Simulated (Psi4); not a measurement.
# wB97M-V/def2-SVP run of GeSiNH7 (SMILES [SiH3][NH][GeH3])

Aim: the vertical singlet–triplet gap of GeSiNH7 at wB97M-V/def2-SVP, from 2 runs. 

Program for the calculation: Psi4 1.11.

2 further runs of the same task are left out: 2 set aside as unsound or not needed.

## Step 1: The system as given

The species is GeSiNH7 (10 atoms), meant as a singlet with charge 0. As SMILES, `[SiH3][NH][GeH3]`. The coordinates come from a PBE0-D4/def2-TZVP relaxation.

Bond lengths: Si1–N2 1.718 Å, N2–Ge3 1.839 Å, Si1–H4 1.486 Å, Si1–H5 1.489 Å, Si1–H6 1.492 Å, N2–H7 1.009 Å, Ge3–H8 1.534 Å, Ge3–H9 1.543 Å, Ge3–H10 1.538 Å. Some angles: Si1–N2–Ge3 127.5°, Si1–N2–H7 117.0°, Ge3–N2–H7 114.2°, N2–Si1–H4 107.3°, N2–Si1–H5 110.3°, N2–Si1–H6 114.2°, N2–Ge3–H8 106.7°, N2–Ge3–H9 111.7°, N2–Ge3–H10 108.4°, H4–Si1–H5 110.0°.

## Step 2: A single-point energy at wB97M-V/def2-SVP

Input file geh7nsi.xyz:

```xyz
10
GeH7NSi
Si    -1.146800     0.522200    -0.945600
N      0.461400     0.319100    -0.375700
Ge     1.020100    -0.675800     1.066200
H     -1.923700    -0.668500    -0.512900
H     -1.160200     0.627200    -2.430500
H     -1.835500     1.735800    -0.416100
H      1.159100     0.952900    -0.736500
H     -0.018900    -1.787400     1.262400
H      1.119900     0.180400     2.345600
H      2.407800    -1.257200     0.745900
```

Input file geh7nsi_ase.py:

```python
import numpy as np
from ase.calculators.psi4 import Psi4
from ase.io import read

mol = read('geh7nsi.xyz')
calc = Psi4(atoms=mol, method='wb97m-v', basis='def2-SVP', memory='1600MB', num_threads=1, charge=0, multiplicity=1, label='calc')
calc.psi4.set_options({'puream': True, 'e_convergence': 1e-09, 'd_convergence': 1e-08, 'scf_type': 'pk', 'dft_radial_points': 99, 'dft_spherical_points': 590})
mol.calc = calc

print(f'energy: {mol.get_potential_energy():.6f} eV')
```

Launch:

```bash
python geh7nsi_ase.py
```

calc.dat:

```text
=> Loading Basis Set <=

    Name: DEF2-SVP
    Role: ORBITAL
    Keyword: BASIS

         ---------------------------------------------------------
                                   SCF
                              RKS Reference
                        1 Threads,   1525 MiB Core
         ---------------------------------------------------------

  ==> Geometry <==

    Molecular point group: c1
    Full point group: C1

    Geometry (in Angstrom), charge = 0, multiplicity = 1:

       Center              X                  Y                   Z               Mass
    ------------   -----------------  -----------------  -----------------  -----------------
         SI          -1.549632095672     0.775107610856    -1.330768345346    27.976926534650
         N            0.058567904328     0.572007610856    -0.760868345346    14.003074004430
         GE           0.617267904328    -0.422892389144     0.681031654654    73.921177761000
         H           -2.326532095672    -0.415592389144    -0.898068345346     1.007825032230
         H           -1.563032095672     0.880107610856    -2.815668345346     1.007825032230
         H           -2.238332095672     1.988707610856    -0.801268345346     1.007825032230
         H            0.756267904328     1.205807610856    -1.121668345346     1.007825032230
         H           -0.421732095672    -1.534492389144     0.877231654654     1.007825032230
         H            0.717067904328     0.433307610856     1.960431654654     1.007825032230
         H            2.004967904328    -1.004292389144     0.360731654654     1.007825032230

  Running in c1 symmetry.

  Rotational constants: A =      0.77308  B =      0.06744  C =      0.06492 [cm^-1]
  Rotational constants: A =  23176.22358  B =   2021.74707  C =   1946.32296 [MHz]
  Nuclear repulsion =  261.251374790645684

  Charge       = 0
  Multiplicity = 1
  Electrons    = 60
  Nalpha       = 30
  Nbeta        = 30

  ==> Algorithm <==

  SCF Algorithm Type is PK.
  DIIS enabled.
  MOM disabled.
  Fractional occupation disabled.
  Guess Type is SAD.
  Energy threshold   = 1.00e-09
  Density threshold  = 1.00e-08
  Integral threshold = 1.00e-12

  ==> Primary Basis <==

  Basis Set: DEF2-SVP
    Blend: DEF2-SVP
    Number of shells: 47
    Number of basis functions: 99
    Number of Cartesian functions: 104
    Spherical Harmonics?: true
    Max angular momentum: 2

  ==> DFT Potential <==

   => LibXC <=

    Version 7.1.2

   => Composite Functional: WB97M-V <=

    wB97M-V Hyb-GGA Exchange-Correlation Functional

    Deriv               =              1
    GGA                 =           TRUE
    Meta                =           TRUE

    Exchange Hybrid     =           TRUE
    MP2 Hybrid          =          FALSE

   => Exchange-Correlation Functionals <=

    1.0000   wB97M-V exchange-correlation functional

   => Exact (HF) Exchange <=

    0.8500            HF,LR [omega = 0.3000]
    0.1500               HF

   => LibXC Density Thresholds  <==

    XC_HYB_MGGA_XC_WB97M_V:  1.00E-13

   => VV10 Non-Local Parameters <=

    VV10 B              =     6.0000E+00
    VV10 C              =     1.0000E-02

   => Molecular Quadrature <=

    Radial Scheme          =       TREUTLER
    Pruning Scheme         =           NONE
    Nuclear Scheme         =       TREUTLER

    Blocking Scheme        =         OCTREE
    BS radius alpha        =              1
    Pruning alpha          =              1
    Radial Points          =             99
    Spherical Points       =            590
    Total Points           =         552060
    Total Blocks           =           3922
    Max Points             =            256
    Max Functions          =             97
    Weights Tolerance      =       1.00E-15

  ==> Integral Setup <==

  Using in-core PK algorithm.
   Calculation information:
      Number of atoms:                  10
      Number of AO shells:              47
      Number of primitives:             95
      Number of atomic orbitals:       104
      Number of basis functions:        99

      Integral cutoff                 1.00e-12
      Number of threads:                 1

  Performing in-core PK
  Using 36761175 doubles for integral storage.
  We computed 554770 shell quartets total.
  Whereas there are 636756 unique shell quartets.

  Computing range-separated integrals for PK
  We computed 554770 wK shell quartets total.
  Whereas there are 636756 wK unique shell quartets.

  ==> DiskJK: Disk-Based J/K Matrices <==

    J tasked:                  Yes
    K tasked:                  Yes
    wK tasked:                 Yes
    Omega:               3.000E-01
    Memory [MiB]:              732
    Schwarz Cutoff:          1E-12

  Cached 12.5% of DFT collocation blocks in 0.355 [GiB].

  Minimum eigenvalue in the overlap matrix is 9.2023529486E-03.
  Reciprocal condition number of the overlap matrix is 1.8485059370E-03.
    Using symmetric orthogonalization.

  ==> Pre-Iterations <==

  SCF Guess: Superposition of Atomic Densities via on-the-fly atomic UHF (no occupation information).

   -------------------------
    Irrep   Nso     Nmo
   -------------------------
     A         99      99
   -------------------------
    Total      99      99
   -------------------------

  ==> Iterations <==

                        Total Energy        Delta E     RMS |[F,P]|

   @RKS iter SAD: -2421.18395709147671   -2.42118e+03   0.00000e+00
   @RKS iter   1: -2423.54708797727562   -2.36313e+00   2.37484e-02 ADIIS/DIIS
   @RKS iter   2: -2423.04184060348371    5.05247e-01   3.40239e-02 ADIIS/DIIS
   @RKS iter   3: -2424.88520479466843   -1.84336e+00   9.66610e-04 ADIIS/DIIS
   @RKS iter   4: -2424.88867368211504   -3.46889e-03   4.70634e-04 ADIIS/DIIS
   @RKS iter   5: -2424.88964073590614   -9.67054e-04   1.22394e-04 ADIIS/DIIS
   @RKS iter   6: -2424.88973539355129   -9.46576e-05   2.01629e-05 DIIS
   @RKS iter   7: -2424.88974063770047   -5.24415e-06   4.50108e-06 DIIS
   @RKS iter   8: -2424.88974097625214   -3.38552e-07   9.41036e-07 DIIS
   @RKS iter   9: -2424.88974099018651   -1.39344e-08   2.34775e-07 DIIS
   @RKS iter  10: -2424.88974099107554   -8.89031e-10   6.75560e-08 DIIS
   @RKS iter  11: -2424.88974099114557   -7.00311e-11   1.57464e-08 DIIS
   @RKS iter  12: -2424.88974099114694   -1.36424e-12   3.86193e-09 DIIS
  Energy and wave function converged.

  ==> Post-Iterations <==

   Electrons on quadrature grid:
      Ntotal   =   60.0000009132 ; deviation = 9.132e-07

    Orbital Energies [Eh]
    ---------------------

    Doubly Occupied:

       1A   -399.311140     2A    -66.402549     3A    -50.058800
       4A    -44.477716     5A    -44.477505     6A    -44.477271
       7A    -14.494468     8A     -6.406932     9A     -5.447871
      10A     -4.544770    11A     -4.543472    12A     -4.542841
      13A     -3.766143    14A     -3.765394    15A     -3.764870
      16A     -1.341357    17A     -1.339058    18A     -1.338298
      19A     -1.336111    20A     -1.335801    21A     -0.946013
      22A     -0.676315    23A     -0.644625    24A     -0.539171
      25A     -0.470194    26A     -0.465637    27A     -0.437136
      28A     -0.429570    29A     -0.421013    30A     -0.345651

    Virtual:

      31A      0.082420    32A      0.126661    33A      0.140770
      34A      0.146506    35A      0.156906    36A      0.164149
      37A      0.175232    38A      0.187472    39A      0.210099
      40A      0.286530    41A      0.332768    42A      0.364852
      43A      0.373780    44A      0.398508    45A      0.415804
      46A      0.432536    47A      0.448819    48A      0.475988
      49A      0.523487    50A      0.543020    51A      0.572483
      52A      0.581246    53A      0.608163    54A      0.620360
      55A      0.635271    56A      0.665637    57A      0.710595
      58A      0.801198    59A      0.903777    60A      0.919463
      61A      0.948217    62A      0.972105    63A      0.988383
      64A      1.007426    65A      1.020691    66A      1.063195
      67A      1.143207    68A      1.211290    69A      1.453130
      70A      1.467405    71A      1.487969    72A      1.562720
      73A      1.623285    74A      1.660641    75A      1.693519
      76A      1.703362    77A      1.756732    78A      1.793086
      79A      1.815233    80A      1.825507    81A      1.855604
      82A      1.940358    83A      1.955159    84A      1.975531
      85A      2.031798    86A      2.064029    87A      2.206231
      88A      2.235427    89A      2.266473    90A      2.410707
      91A      2.481347    92A      2.568195    93A      2.607680
      94A      2.654973    95A      2.773221    96A      2.796227
      97A      2.799899    98A      2.886476    99A      3.309914

    Final Occupation by Irrep:
              A
    DOCC [    30 ]
    NA   [    30 ]
    NB   [    30 ]

  @RKS Final Energy: -2424.88974099114694

   => Energetics <=

    Nuclear Repulsion Energy =            261.2513747906456842
    One-Electron Energy =               -3894.4436349745710686
    Two-Electron Energy =                1293.4129316469809510
    DFT Exchange-Correlation Energy =     -85.3559570310028164
    Empirical Dispersion Energy =           0.0000000000000000
    VV10 Nonlocal Energy =                  0.2455445768000617
    Total Energy =                      -2424.8897409911469367

Computation Completed

Properties will be evaluated at   0.000000,   0.000000,   0.000000 [a0]

Properties computed using the SCF density matrix

 Multipole Moments:

 ------------------------------------------------------------------------------------
     Multipole            Electronic (a.u.)      Nuclear  (a.u.)        Total (a.u.)
 ------------------------------------------------------------------------------------

 L = 1.  Multiply by 2.5417464519 to convert [e a0] to [Debye]
 Dipole X            :          9.0982383           -8.6995918            0.3986465
 Dipole Y            :         -5.3441961            5.4359043            0.0917081
 Dipole Z            :          8.7671012           -8.6967100            0.0703912
 Magnitude           :                                                    0.4150715

 ------------------------------------------------------------------------------------

	total time  =        236 seconds =       3.93 minutes
```

On the terminal:

```text
energy: -65984.610809 eV
```

It took 4 min on 1 thread of Intel Xeon Platinum 8488C (Sapphire Rapids), shared host; peak memory 0.94 GiB.

(Part 1 of 2 ends here.)
